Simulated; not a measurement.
# Ionising uranium step by step, U⁴⁶⁺ to U⁶⁸⁺

One table from this session's results is given with a row withheld; the runs are named, their logs left out.

Program: a radial shooting solver on a logarithmic mesh, Libxc functionals. Level of theory: scalar-relativistic Kohn-Sham, SCAN, spin-polarised, spherical densities, finite nucleus; open shells are filled with parallel spins first. These are calculated values, not measurements, unless marked.

**The atom as given**

- element: uranium (Z = 92)
- charges: 46 to 68
- first configuration: [Kr] 4d10
- last configuration: [Ar] 3d6

Outer shells as boxes (Hund's rule):

U⁴⁶⁺
```
[Kr] core
4d [↑↓][↑↓][↑↓][↑↓][↑↓]
```

U⁶⁸⁺
```
[Ar] core
3d [↑↓][↑ ][↑ ][↑ ][↑ ]
```

Set-up of the first run:

Input:

```text
Z 92
configuration [Kr] 4d10
relativity scalar-relativistic
functional scan,scan
spin polarised
nucleus finite rms 5.8571 fm
c 137.035999084
```

Among the steps run: U⁴⁶⁺, [Kr] 4d10.

One of the session's tables, all rows but one given; the rest of the session is left out.

It belongs to the step «U⁴⁶⁺, [Kr] 4d10». Radial moments (bohr):

| level | <r> | outermost maximum (interpolated) | 90 % within | nodes |
| --- | --- | --- | --- | --- |
| 2s | 0.05731 | 0.0483 | 0.0895 | 1 |
| 2p | 0.05340 | 0.0413 | 0.0874 | 0 |
| 3s | 0.1468 | 0.136 | 0.215 | 2 |
| 3p | 0.1507 | 0.139 | 0.225 | 1 |
| 3d | 0.1370 | 0.114 | 0.211 | 0 |
| 4s | 0.3018 | 0.294 | 0.428 | 3 |
| 4p | 0.3179 | 0.310 | 0.454 | 2 |
| 4d | ? | ? | ? | ? |

Q: Estimate the row for 4d from the others.

The run gave: <r>: 0.3186; outermost maximum (interpolated): 0.307; 90 % within: 0.464; nodes: 1. In the column «<r>» it is the highest.

Caveats from the session: Open shells are spherical and high-spin; term and fine-structure splittings are not resolved.

Cost: 23 timed runs behind this took 0.17 to 2 s of wall time each (median 0.23 s), on one thread (processor not recorded).
